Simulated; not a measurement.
# ZrTiS4: one candidate of a structure search

Where does this trial cell of ZrTiS4 go when cell and atoms are let free?

Method: DFT PBE, scalar-relativistic, plane waves, PAW.

## 1. Starting point

The structure is tetragonal, space group P4/mmm (No. 123). Conventional cell: a = 5.326 Å, b = 5.326 Å, c = 5.307 Å, α = 90.00°, β = 90.00°, γ = 90.00°. Around Zr (site symmetry 4/mmm) lie 4 Ti at 3.77 Å and 16 S at 4.01 Å. Around Ti (site symmetry 4/mmm) lie 8 S at 2.95 Å. S (site symmetry m2m) has 2 S at 1.81 Å in its first shell of neighbours.

Coordinates:

```
CELL_PARAMETERS angstrom
5.32580 0.00000 0.00000
0.00000 5.32580 0.00000
0.00000 0.00000 5.30651
ATOMIC_POSITIONS crystal
Zr 0.50000 0.50000 0.50000
Ti 0.00000 0.00000 0.50000
S 0.75957 0.00000 0.00000
S 0.24043 0.00000 0.00000
S 0.00000 0.75957 0.00000
S 0.00000 0.24043 0.00000
```

The cell is invented: random cell by space group and Wyckoff sites (P4/mmm, No. 123). Lengths come from tabulated atomic sizes and are only a guess.

## 2. A first look at the guess

File input.yaml:

```yaml
crystal:
  lattice:
    - [5.32579799, 0.0, 0.0]
    - [0.0, 5.32579799, 0.0]
    - [0.0, 0.0, 5.30651243]
  atoms:
    - { symbol: Zr, position: [0.5, 0.5, 0.5] }
    - { symbol: Ti, position: [0.0, 0.0, 0.5], spin: 1.0 }
    - { symbol: S, position: [0.75956838, 0.0, 0.0] }
    - { symbol: S, position: [0.24043162, 0.0, 0.0] }
    - { symbol: S, position: [0.0, 0.75956838, 0.0] }
    - { symbol: S, position: [0.0, 0.24043162, 0.0] }
basis:
  ecutwfc: 420
kpoints:
  mp_grid: { grid: [4, 4, 4] }
hamiltonian:
  xc: pbe
scf:
  occupations: { method: gaussian, width: 0.1 }
  lower_state_search: "off"
output:
  forces: true
  stress: true
  eigenvalues: true
  populations: true
magnetization:
  spin_polarized: true
```

On the command line:

```bash
$ dft run input.yaml --threads 1 --pin off --max-ram 2560MiB --backend cpu --events-out ev --progress --plain --runs-dir out
```

Output, shortened:

```text
Warning: RAYON_NUM_THREADS=1 ignored (pool sized by the plan → 1); use --threads N
[...]
Pseudopotentials: kind: paw
Pseudopotential: Zr, paw, valence charge 12, recommended cutoff 420 eV (normal), Zr.paw
Pseudopotential: Ti, paw, valence charge 12, recommended cutoff 420 eV (normal), Ti.paw
Pseudopotential: S, paw, valence charge 6, recommended cutoff 420 eV (normal), S.paw
Functional definition: PBE
[...]
Crystal: 6 atoms, lattice volume = 150.515 Å³
Basis set: ecut = 420 eV, 2945 PW (Γ), exchange–correlation on 72×72×72 points (8 copies of the dense FFT grid, shifted against one another)
Bands: 31, of which v1, the nominal top of the filled ones, is band 24 counted from 1 (23 counted from 0)
Symmetry: 16 space group operations
[...]
  atom   3  S    -12.89642648     0.00000000     0.00000000
  atom   4  S     12.89642648     0.00000000     0.00000000
  atom   5  S      0.00000000   -12.89642648     0.00000000
  atom   6  S      0.00000000    12.89642648     0.00000000
[...]
--- Stress (GPa, compression-positive) ---
       33.132502       0.000000       0.000000
        0.000000      33.132502       0.000000
        0.000000       0.000000      -9.423892
  P = ⅓ Tr σ = 18.9470 GPa (189.470 kbar)
--- Band table (eV; the first three rows and the last of 36) ---
[...]
--- Löwdin populations: 6 sites ---
  site symbol       q [e]    m [muB]
     0     Zr     11.7819    -1.2924
     1     Ti     11.7522     1.9682
     2      S      5.8434     0.0157
     3      S      5.8434     0.0157
     4      S      5.8434     0.0157
     5      S      5.8434     0.0157
  spilling = 0.022753 (of n_electrons = 48.000000)
```

It took 45 s on 1 thread of Intel Xeon at 2.50GHz (Skylake/Cascade Lake), shared host; peak memory 0.51 GiB.

Per atom:

```
atom  moment in the atom's sphere (μB)  Löwdin electrons
 Zr1                             -0.97             11.78
 Ti2                              1.51             11.75
  S3                              0.00              5.84
  S4                              0.00              5.84
  S5                              0.00              5.84
  S6                              0.00              5.84
```

The Löwdin counts miss 1.09 of the 48 electrons, which the atomic orbitals do not span, so they are no charges.

Read-out: pressure 18.9 GPa, largest force 12.90 eV/Å, gap on this mesh none (metal). A guess like this is first relaxed loosely on the coarse mesh.

## 3. A loose first relaxation

input.yaml: that of step 2 with these lines changed.

```diff
@@ -28 +28,6 @@
   spin_polarized: true
+relax:
+  adjacent_minimum: "off"
+  f_tol: 0.04
+  max_steps: 70
+  cell: { stress_tol: 0.4 }
```

On the command line:

```bash
$ dft run input.yaml --threads 1 --pin off --max-ram 2560MiB --backend cpu --events-out ev --progress --plain --runs-dir out
```

Output:

```text
Warning: RAYON_NUM_THREADS=1 ignored (pool sized by the plan → 1); use --threads N
Engine: dft, x86_64-unknown-linux-gnu
[... 5 set-up lines as earlier in the session ...]
  parameter kappa = 0.804
  parameter beta = 0.06672455060314922
  exchange = pbe_x(kappa = kappa, mu = beta*pi^2/3)
  correlation = pbe_c(beta = beta)
Crystal: 6 atoms, lattice volume = 150.515 Å³
Basis set: ecut = 420 eV, 2945 PW (Γ), exchange–correlation on 72×72×72 points (8 copies of the dense FFT grid, shifted against one another)
Bands: 31, of which v1, the nominal top of the filled ones, is band 24 counted from 1 (23 counted from 0)
[... 1 set-up line as earlier in the session ...]
Space group: P4/mmm (ITA 123), of the structure as read, at distance tolerance 5.3e-5 Å
Magnetic group: BNS 123.339 (UNI 999), of the structure as read, at distance tolerance 5.3e-5 Å
k-points: 18 of 64
Non-local potential: Zr, projectors of the file, l = 0: 3, l = 1: 2, l = 2: 2, l = 3: 2
Non-local potential: Ti, projectors of the file, l = 0: 3, l = 1: 2, l = 2: 3, l = 3: 1
Non-local potential: S, projectors of the file, l = 0: 2, l = 1: 2, l = 2: 2
PAW form: soft (Blöchl's): semilocal exchange-correlation on the pseudo side does not see the compensation charge
PAW one-centre angular grid: Zr, 590 points (default); XC on 64 Gauss nodes
PAW one-centre angular grid: Ti, 590 points (default); XC on 64 Gauss nodes
PAW one-centre angular grid: S, 110 points (default); XC on 64 Gauss nodes
Initial density: superposition of atomic densities (chi_scale 0.1, normalization cell, long waves kept (reshape's long-wave potential 0.04 eV rms))
Starting moments: Σ|m| = 1 μB on 1 of 6 sites
Initial wavefunctions: pseudopotential atomic-orbital guess
Functional: x = pbe(κ = 0.804, μ = 0.2195149727645171), c = pbe(β = 0.06672455060314922)
SCF iter   1: F=—  HF=-10288.509477 eV  |F-HF|=—  |Δ(HF+E_count)|=         —  Δρ=9.30e-2 (↑9.30e-2 ↓7.20e-2)  dr2=1.03e2  dr2_m=2.53e-1  M=1.381 μB ∫|m|=1.971 μB  β_m=1.00  ethr=3.10e-3  ⟨swp⟩=5.6  Hψ=4858  notcnv=0
preconditioner: auto → Kerker (q_TF=auto, 2.255 Å⁻¹)  [metal: Δε(μ)=0.018 eV  Ē_g=4.966 eV  σ=0.100 eV  W_gap=0.10  n_scr=26 (ndim 8)  ℏωp=16.6 eV  f_vac=0.000  D(μ)=22.22/eV (n_scr^D=364)]
spin=Collinear: Kerker preconditioning applied to the charge; magnetization (m = ρ↑ − ρ↓) channel mixes plain (no charge-response kernel on spin).
SCF iter   2: F=—  HF=-10284.258836 eV  |F-HF|=—  |Δ(HF+E_count)|=    4.25e0  Δρ=8.46e-2 (↑8.46e-2 ↓5.42e-2)  dr2=7.84e1  dr2_m=1.07e0  M=-0.468 μB ∫|m|=0.773 μB  β_m=0.30  ethr=3.10e-3  ⟨swp⟩=4.2  Hψ=2774  notcnv=0  defer=2
SCF iter   3: F=—  HF=-10279.664030 eV  |F-HF|=—  |Δ(HF+E_count)|=    4.59e0  Δρ=2.70e-2 (↑2.70e-2 ↓1.67e-2)  dr2=7.19e0  dr2_m=1.24e-1  M=1.425 μB ∫|m|=1.968 μB  β_m=1.00  ethr=3.10e-3  ⟨swp⟩=3.4  Hψ=2643  notcnv=0  defer=49
SCF iter   4: F=—  HF=-10279.316990 eV  |F-HF|=—  |Δ(HF+E_count)|=   3.47e-1  Δρ=1.27e-2 (↑1.27e-2 ↓1.08e-2)  dr2=1.35e0  dr2_m=1.20e-2  M=1.449 μB ∫|m|=1.986 μB  β_m=1.00  ethr=3.10e-3  ⟨swp⟩=2.8  Hψ=1573  notcnv=0  defer=35
SCF iter   5: F=—  HF=-10279.201900 eV  |F-HF|=—  |Δ(HF+E_count)|=   1.15e-1  Δρ=9.76e-3 (↑8.25e-3 ↓9.76e-3)  dr2=1.90e0  dr2_m=1.07e-2  M=1.240 μB ∫|m|=2.005 μB  β_m=0.30  ethr=2.81e-3  ⟨swp⟩=3.2  Hψ=2299  notcnv=0  defer=26
Mixer restart at iter 5: flushing history
spin-set hold released at iteration 5 (site moments contracting): the magnetisation degrees of freedom join the quasi-Newton model from the next iteration; the mixer history was flushed
SCF iter   6: F=—  HF=-10279.148394 eV  |F-HF|=—  |Δ(HF+E_count)|=   5.35e-2  Δρ=1.63e-2 (↑1.63e-2 ↓3.42e-3)  dr2=1.16e0  dr2_m=7.75e-2  M=1.699 μB ∫|m|=2.451 μB  β_m=0.24  ethr=2.81e-3  ⟨swp⟩=2.4  Hψ=1590  notcnv=0  defer=24
SCF iter   7: F=—  HF=-10279.112143 eV  |F-HF|=—  |Δ(HF+E_count)|=   3.63e-2  Δρ=5.07e-3 (↑5.07e-3 ↓4.04e-3)  dr2=2.32e-1  dr2_m=7.77e-3  M=1.297 μB ∫|m|=2.100 μB  β_m=0.24  ethr=2.42e-3  ⟨swp⟩=2.6  Hψ=1526  notcnv=0  defer=24
SCF iter   8: F=—  HF=-10279.112253 eV  |F-HF|=—  |Δ(HF+E_count)|=   1.10e-4  Δρ=3.01e-3 (↑3.01e-3 ↓2.69e-3)  dr2=4.84e-2  dr2_m=6.13e-3  M=1.389 μB ∫|m|=2.254 μB  β_m=0.10  ethr=4.83e-4  ⟨swp⟩=1.3  Hψ=1221  notcnv=0  defer=24
SCF iter   9: F=—  HF=-10279.117104 eV  |F-HF|=—  |Δ(HF+E_count)|=   4.85e-3  Δρ=2.79e-3 (↑2.79e-3 ↓2.40e-3)  dr2=3.04e-2  dr2_m=5.30e-3  M=1.363 μB ∫|m|=2.302 μB  β_m=0.18  ethr=1.01e-4  ⟨swp⟩=1.4  Hψ=1122  notcnv=0  defer=23
SCF iter  10: F=—  HF=-10279.132027 eV  |F-HF|=—  |Δ(HF+E_count)|=   1.49e-2  Δρ=2.16e-3 (↑2.16e-3 ↓1.74e-3)  dr2=1.05e-2  dr2_m=3.42e-3  M=1.258 μB ∫|m|=2.471 μB  β_m=0.43  ethr=6.34e-5  ⟨swp⟩=2.1  Hψ=1270  notcnv=0  defer=24
SCF iter  11: F=—  HF=-10279.152202 eV  |F-HF|=—  |Δ(HF+E_count)|=   2.02e-2  Δρ=1.16e-3 (↑1.16e-3 ↓8.52e-4)  dr2=5.93e-3  dr2_m=7.48e-4  M=0.932 μB ∫|m|=2.911 μB  β_m=0.55  ethr=2.18e-5  ⟨swp⟩=3.0  Hψ=2405  notcnv=0  defer=24
SCF iter  12: F=—  HF=-10279.153029 eV  |F-HF|=—  |Δ(HF+E_count)|=   8.27e-4  Δρ=5.68e-4 (↑5.11e-4 ↓5.68e-4)  dr2=9.81e-4  dr2_m=2.97e-4  M=0.915 μB ∫|m|=2.975 μB  β_m=0.78  ethr=1.24e-5  ⟨swp⟩=1.6  Hψ=1257  notcnv=0  defer=25
SCF iter  13: F=—  HF=-10279.154265 eV  |F-HF|=—  |Δ(HF+E_count)|=   1.24e-3  Δρ=4.01e-4 (↑4.01e-4 ↓2.02e-4)  dr2=3.87e-4  dr2_m=9.84e-5  M=0.893 μB ∫|m|=3.036 μB  β_m=0.89  ethr=2.04e-6  ⟨swp⟩=2.3  Hψ=1965  notcnv=0  defer=25
SCF iter  14: F=—  HF=-10279.154657 eV  |F-HF|=—  |Δ(HF+E_count)|=   3.92e-4  Δρ=1.33e-4 (↑5.51e-5 ↓1.33e-4)  dr2=1.59e-5  dr2_m=7.87e-6  M=0.839 μB ∫|m|=3.093 μB  β_m=0.94  ethr=8.05e-7  ⟨swp⟩=2.5  Hψ=1981  notcnv=0  defer=25
SCF iter  15: F=—  HF=-10279.154720 eV  |F-HF|=—  |Δ(HF+E_count)|=   6.28e-5  Δρ=1.04e-4 (↑1.04e-4 ↓8.50e-5)  dr2=4.80e-5  dr2_m=6.93e-6  M=0.825 μB ∫|m|=3.100 μB  β_m=0.94  ethr=3.32e-8  ⟨swp⟩=2.4  Hψ=2033  notcnv=0  defer=28
SCF iter  16: F=—  HF=-10279.154737 eV  |F-HF|=—  |Δ(HF+E_count)|=   1.76e-5  Δρ=4.02e-5 (↑2.15e-5 ↓4.02e-5)  dr2=4.65e-6  dr2_m=5.59e-7  M=0.816 μB ∫|m|=3.113 μB  β_m=0.97  ethr=3.32e-8  ⟨swp⟩=2.5  Hψ=1997  notcnv=0  defer=28
SCF iter  17: F=—  HF=-10279.154741 eV  |F-HF|=—  |Δ(HF+E_count)|=   3.09e-6  Δρ=1.37e-5 (↑1.37e-5 ↓1.35e-5)  dr2=3.83e-7  dr2_m=1.66e-7  M=0.813 μB ∫|m|=3.112 μB  β_m=0.99  ethr=9.68e-9  ⟨swp⟩=2.0  Hψ=1772  notcnv=0  defer=28
SCF iter  18: F=—  HF=-10279.154741 eV  |F-HF|=—  |Δ(HF+E_count)|=   7.50e-7  Δρ=9.61e-6 (↑9.61e-6 ↓6.82e-6)  dr2=5.55e-7  dr2_m=4.87e-8  M=0.810 μB ∫|m|=3.114 μB  β_m=0.99  ethr=7.98e-10  ⟨swp⟩=2.5  Hψ=2000  notcnv=0  defer=28
iter 19 did not close the SCF: its close was put off for a magnetic moment that had not settled (scf_convergence_deferred on its scf_iter line)
SCF iter  19: F=-10279.154741 eV  HF=-10279.154741 eV  |F-HF|=5.39e-8  |Δ(HF+E_count)|=   6.88e-8  Δρ=3.33e-6 (↑3.33e-6 ↓2.53e-6)  dr2=6.38e-8  dr2_m=5.01e-9  M=0.810 μB ∫|m|=3.114 μB  β_m=0.81  ethr=2.08e-10  ⟨swp⟩=7.5  Hψ=5933  notcnv=0
iter 20 did not close the SCF: its close was put off until two iterations running show no level that it waits for move by more than its bar (scf_convergence_deferred on its scf_iter line)
SCF iter  20: F=-10279.154741 eV  HF=-10279.154741 eV  |F-HF|=5.62e-9  |Δ(HF+E_count)|=   1.58e-9  Δρ=1.19e-6 (↑1.19e-6 ↓6.54e-7)  dr2=7.40e-9  dr2_m=6.44e-10  M=0.810 μB ∫|m|=3.114 μB  β_m=0.91  ethr=1.33e-10  ⟨swp⟩=2.0  Hψ=3281  notcnv=0
SCF iter  21: F=-10279.154741 eV  HF=-10279.154741 eV  |F-HF|=5.09e-11  |Δ(HF+E_count)|=  5.00e-10  Δρ=3.00e-7 (↑1.70e-7 ↓3.00e-7)  dr2=2.70e-10  dr2_m=3.66e-11  M=0.810 μB ∫|m|=3.114 μB  ethr=1.54e-11  ⟨swp⟩=1.2  Hψ=2496  notcnv=0
the search or the solves at the SCF's close seem to have found levels that the self-consistency loop had missed (the run counts 1). By its estimate they hold under 1e-12 electrons; where the run keeps them, the occupations were computed again with them
SCF 1 converged in 21 iterations: F = -10279.154741 eV  dr2 = 2.70e-10
relax step   1: F+E_penalty+E_count = -10279.15474138 eV  Δ(F+E_penalty+E_count) = +0.000e0 eV  max|allowed force component| = 1.290e1 eV/Å  Δτ_max = 0.0000 Å  P = +18.947 GPa  Ω = 150.515 Å³  (21 SCF iters, dr2 threshold 1.00e-7 eV, accepted)
[... from here on, the SCF cycles and remarks between the steps are left out ...]
relax step   2: F+E_penalty+E_count = -10284.00458575 eV  Δ(F+E_penalty+E_count) = -4.850e0 eV  max|allowed force component| = 4.243e0 eV/Å  Δτ_max = 0.1162 Å  P = +5.389 GPa  Ω = 146.362 Å³  energy of the carried Pulay correction = +3.994e-4 eV  (13 SCF iters, dr2 threshold 6.00e-7 eV, accepted)
relax step   3: F+E_penalty+E_count = -10285.70155284 eV  Δ(F+E_penalty+E_count) = -1.697e0 eV  max|allowed force component| = 2.006e0 eV/Å  Δτ_max = 0.0469 Å  P = +1.322 GPa  Ω = 142.959 Å³  energy of the carried Pulay correction = +7.351e-4 eV  (12 SCF iters, dr2 threshold 6.00e-7 eV, accepted)
relax step   4: F+E_penalty+E_count = -10286.95361319 eV  Δ(F+E_penalty+E_count) = -1.252e0 eV  max|allowed force component| = 9.807e-1 eV/Å  Δτ_max = 0.0360 Å  P = -0.541 GPa  Ω = 138.874 Å³  energy of the carried Pulay correction = +1.149e-3 eV  (11 SCF iters, dr2 threshold 6.00e-7 eV, accepted)
relax step   5: F+E_penalty+E_count = -10288.01004156 eV  Δ(F+E_penalty+E_count) = -1.056e0 eV  max|allowed force component| = 8.005e-1 eV/Å  Δτ_max = 0.0289 Å  P = -1.243 GPa  Ω = 134.045 Å³  energy of the carried Pulay correction = +1.653e-3 eV  (10 SCF iters, dr2 threshold 6.00e-7 eV, accepted)
relax step   6: F+E_penalty+E_count = -10288.99447002 eV  Δ(F+E_penalty+E_count) = -9.844e-1 eV  max|allowed force component| = 8.415e-1 eV/Å  Δτ_max = 0.0349 Å  P = -1.227 GPa  Ω = 128.477 Å³  energy of the carried Pulay correction = +2.256e-3 eV  (12 SCF iters, dr2 threshold 6.00e-7 eV, accepted)
relax step   7: F+E_penalty+E_count = -10289.93105192 eV  Δ(F+E_penalty+E_count) = -9.366e-1 eV  max|allowed force component| = 1.061e0 eV/Å  Δτ_max = 0.0460 Å  P = -0.472 GPa  Ω = 122.438 Å³  energy of the carried Pulay correction = +2.938e-3 eV  (15 SCF iters, dr2 threshold 6.00e-7 eV, accepted)
relax step   8: F+E_penalty+E_count = -10290.78135810 eV  Δ(F+E_penalty+E_count) = -8.503e-1 eV  max|allowed force component| = 6.039e-1 eV/Å  Δτ_max = 0.0494 Å  P = +1.451 GPa  Ω = 116.316 Å³  energy of the carried Pulay correction = +3.661e-3 eV  (10 SCF iters, dr2 threshold 6.00e-7 eV, accepted)
relax step   9: F+E_penalty+E_count = -10291.09264330 eV  Δ(F+E_penalty+E_count) = -3.113e-1 eV  max|allowed force component| = 4.601e-1 eV/Å  Δτ_max = 0.0575 Å  P = +3.221 GPa  Ω = 112.871 Å³  energy of the carried Pulay correction = +4.083e-3 eV  (11 SCF iters, dr2 threshold 6.00e-7 eV, accepted)
relax step  10: F+E_penalty+E_count = -10291.15149497 eV  Δ(F+E_penalty+E_count) = -5.885e-2 eV  max|allowed force component| = 3.541e-1 eV/Å  Δτ_max = 0.0124 Å  P = -0.677 GPa  Ω = 118.622 Å³  energy of the carried Pulay correction = +3.385e-3 eV  (10 SCF iters, dr2 threshold 6.00e-7 eV, accepted)
relax step  11: F+E_penalty+E_count = -10291.17340496 eV  Δ(F+E_penalty+E_count) = -2.191e-2 eV  max|allowed force component| = 7.546e-2 eV/Å  Δτ_max = 0.0253 Å  P = +0.463 GPa  Ω = 117.822 Å³  energy of the carried Pulay correction = +3.480e-3 eV  (9 SCF iters, dr2 threshold 6.00e-7 eV, accepted)
relax step  12: F+E_penalty+E_count = -10291.17624075 eV  Δ(F+E_penalty+E_count) = -2.836e-3 eV  max|allowed force component| = 2.994e-2 eV/Å  Δτ_max = 0.0030 Å  P = -0.243 GPa  Ω = 118.905 Å³  energy of the carried Pulay correction = +3.351e-3 eV  (8 SCF iters, dr2 threshold 6.00e-7 eV, accepted)
relax step  13: F+E_penalty+E_count = -10291.18647422 eV  Δ(F+E_penalty+E_count) = -1.023e-2 eV  max|allowed force component| = 3.005e-2 eV/Å  Δτ_max = 0.0000 Å  P = -0.090 GPa  Ω = 118.905 Å³  stress off target by 2.09e-1 GPa  SCF on the basis re-selected at this cell (its energy is not comparable with the rows above)  (8 SCF iters)
basis re-selected at this cell: Δ(F+E_penalty+E_count) = -1.023e-2 eV, ΔP = +0.154 GPa vs the last step (what re-selecting the basis moved, of the pressure what is left beyond the Pulay correction that the steps carried, after the strain that the cell walked since its last selection, with what the two solves' SCF thresholds leave and, on support functions, any second-order correction that the steps lacked; it is no measure of the basis error at this ecutwfc). The dense FFT grid was sized anew with the basis: this SCF ran on 45×45×24 points, the steps before it on 36×36×36, so part of this shift can come from that change (see relax.cell in the input reference). This SCF's stress stands 2.09e-1 GPa from its target on what of the cell is left free (relax.cell.stress_tol is 4.00e-1 GPa) and its largest allowed force component is 3.01e-2 eV/Å (relax.f_tol is 4.00e-2 eV/Å): within both
SCF converged after 8 iterations
Magnetization: -1.2404 μB (23.3798 up, 24.6202 down)
Absolute magnetization: 1.6117 μB (∫|ρ↑−ρ↓|, with the PAW one-centre terms)
Spin contamination: 0.1315 ħ² per cell (⟨S²⟩ above its minimum at these occupations)
Per-site moments (μB) at R_I (Å): [(-1.0158133638838218, 1.3558630714272122), (0.027356392969863523, 1.0289381891872131), (0.027108299889342012, 0.9329444147453269), (0.02710829988934198, 0.9329444147453269), (0.02710829988934203, 0.9329444147453266), (0.027108299889341943, 0.9329444147453266)]
Free energy (F): -10291.186474 eV
Harris-Foulkes:  -10291.186474 eV  (|F-HF|=1.09e-11)
Internal energy: -10291.151524 eV  (E = F + TS)
E sigma→0 (E₀):  -10291.168999 eV
Entropy (-TS):   -0.034950 eV (-5.825 meV/atom)
Fermi energy:    9.743031 eV
--- Per-component energies (eV) ---
  E_band       = -313.975844
  E_kinetic    = 1029.115697
  E_local      = -2441.751278  (includes V_loc(G=0)·N_el)
  E_nonlocal   = 205.684090
  E_hartree    = 912.278796
  E_xc         = -645.877119
  E_vxc        = -660.599547  (∫ρ·V_xc dr)
  E_paw        = -6402.692161  (= ΣΔE_a)
  E_vpaw       = -270.982244  (= ΣTr[D̂ρ^β])
  E_aug_tail   = 0.000154  (compensation charges beyond the density's cutoff)
  E_ewald      = -2947.909703
  E_smearing   = -0.034950  (= −TS)
  E_closure    = 0.000000  (closes the sum)
  Σ components = -10291.186474   (vs F -10291.186474, Δ=0.00e0)
--- Forces (eV/Å), atoms counted from 1 ---
  atom   1  Zr     0.00000000     0.00000000     0.00000000
  atom   2  Ti    -0.00000000     0.00000000     0.00000000
  atom   3  S      0.03005367    -0.00000000     0.00000000
  atom   4  S     -0.03005367     0.00000000     0.00000000
  atom   5  S      0.00000000     0.03005367     0.00000000
  atom   6  S     -0.00000000    -0.03005367     0.00000000
  max |Σ_I F_I| component: 1.39e-17 eV/Å
--- Stress (GPa, compression-positive) ---
       -0.029874       0.000000       0.000000
        0.000000      -0.029874       0.000000
        0.000000       0.000000      -0.209036
  P = ⅓ Tr σ = -0.0896 GPa (-0.896 kbar)
--- Band table (eV; the first three rows and the last of 36) ---
  k-point 0 ↑: bands = ["-47.7560", "-40.4181", "-24.0471", "-24.0471", "-24.0053", "-18.4425", "-18.4425", "-17.8822", "-6.4074", "-4.5696", "-2.8975", "-2.8975", "1.2391", "4.2438", "5.4328", "5.4328", "5.9807", "6.9221", "7.3518", "7.3518", "8.0944", "8.2990", "8.7910", "10.2171", "10.2171", "10.6228", "10.6837", "10.7213", "10.8702", "11.5649", "11.9286"]
[... 3 lines left out ...]
--- Relaxed structure (12 steps of the walk, 12 accepted, 1 SCFs on fresh bases) ---
  F+E_penalty+E_count = -10291.18647422 eV   max|allowed force component| = 3.005e-2 eV/Å   (the final SCF, on the basis selected at the relaxed cell)
  cell:  # Å, volume = 118.9047 Å³
    - [6.014556749380284, -7.7130410866765e-34, 0.0]
    - [1.1569561630014749e-33, 6.014556749380284, 0.0]
    - [0.0, 0.0, 3.286940779217484]
  atoms:
    - { symbol: Zr, position: [0.49999999999999994, 0.49999999999999994, 0.49999999999999994] }
    - { symbol: Ti, position: [3.80007664411297e-19, -9.228757564274332e-19, 0.49999999999999994] }
    - { symbol: S, position: [0.6880174652869203, -9.228757564274332e-19, 0.0] }
    - { symbol: S, position: [0.31198253471307946, -9.228757564274332e-19, 0.0] }
    - { symbol: S, position: [3.800076644112954e-19, 0.6880174652869203, 0.0] }
    - { symbol: S, position: [3.80007664411297e-19, 0.3119825347130795, 0.0] }
--- Löwdin populations: 6 sites ---
  site symbol       q [e]    m [muB]
     0     Zr     11.3434    -1.4192
     1     Ti     11.4689     0.0322
     2      S      6.1720     0.0438
     3      S      6.1720     0.0438
     4      S      6.1720     0.0438
     5      S      6.1720     0.0438
  spilling = 0.010409 (of n_electrons = 48.000000)
```

Run time: 7.4 min. Hardware: 1 thread of Intel Xeon at 2.50GHz (Skylake/Cascade Lake), shared host; peak memory 0.54 GiB.

Relaxation path:

```csv
step,energy from step 1 (eV/cell),largest force component (eV/Å),pressure (GPa),volume (Å³)
1,0.0000,12.8964,18.95,150.51
2,-4.8498,4.2431,5.39,146.36
3,-6.5468,2.0063,1.32,142.96
4,-7.7989,0.9807,-0.54,138.87
5,-8.8553,0.8005,-1.24,134.04
6,-9.8397,0.8415,-1.23,128.48
7,-10.7763,1.0611,-0.47,122.44
8,-11.6266,0.6039,1.45,116.32
9,-11.9379,0.4601,3.22,112.87
10,-11.9968,0.3541,-0.68,118.62
11,-12.0187,0.0755,0.46,117.82
12,-12.0215,0.0299,-0.24,118.90
13,-12.0317,0.0301,-0.09,118.90
```

Step 1 is the start. Step 13 repeats the geometry before it on a plane-wave basis chosen anew for that cell, so its energy need not be comparable with the rows above.

|  | before | after | change |
| --- | --- | --- | --- |
| a (Å) | 5.326 | 6.015 | +12.9 % |
| b (Å) | 5.326 | 6.015 | +12.9 % |
| c (Å) | 5.307 | 3.287 | -38.1 % |
| volume (Å³/atom) | 25.09 | 19.82 | -21.0 % |
| shortest distance (Å) | 1.811 | 2.262 | +24.9 % |
| space group (0.01 Å) | P4/mmm | P4/mmm | same |

The run keeps the 16 symmetry operations of the start, so it could not have lowered the symmetry.

Site by site:

```
atom  moment in the atom's sphere (μB)  Löwdin electrons
 Zr1                             -1.02             11.34
 Ti2                              0.03             11.47
  S3                              0.03              6.17
  S4                              0.03              6.17
  S5                              0.03              6.17
  S6                              0.03              6.17
```

The Löwdin counts miss 0.50 of the 48 electrons, which the atomic orbitals do not span, so they are no charges.

[end of part 1 of 3]
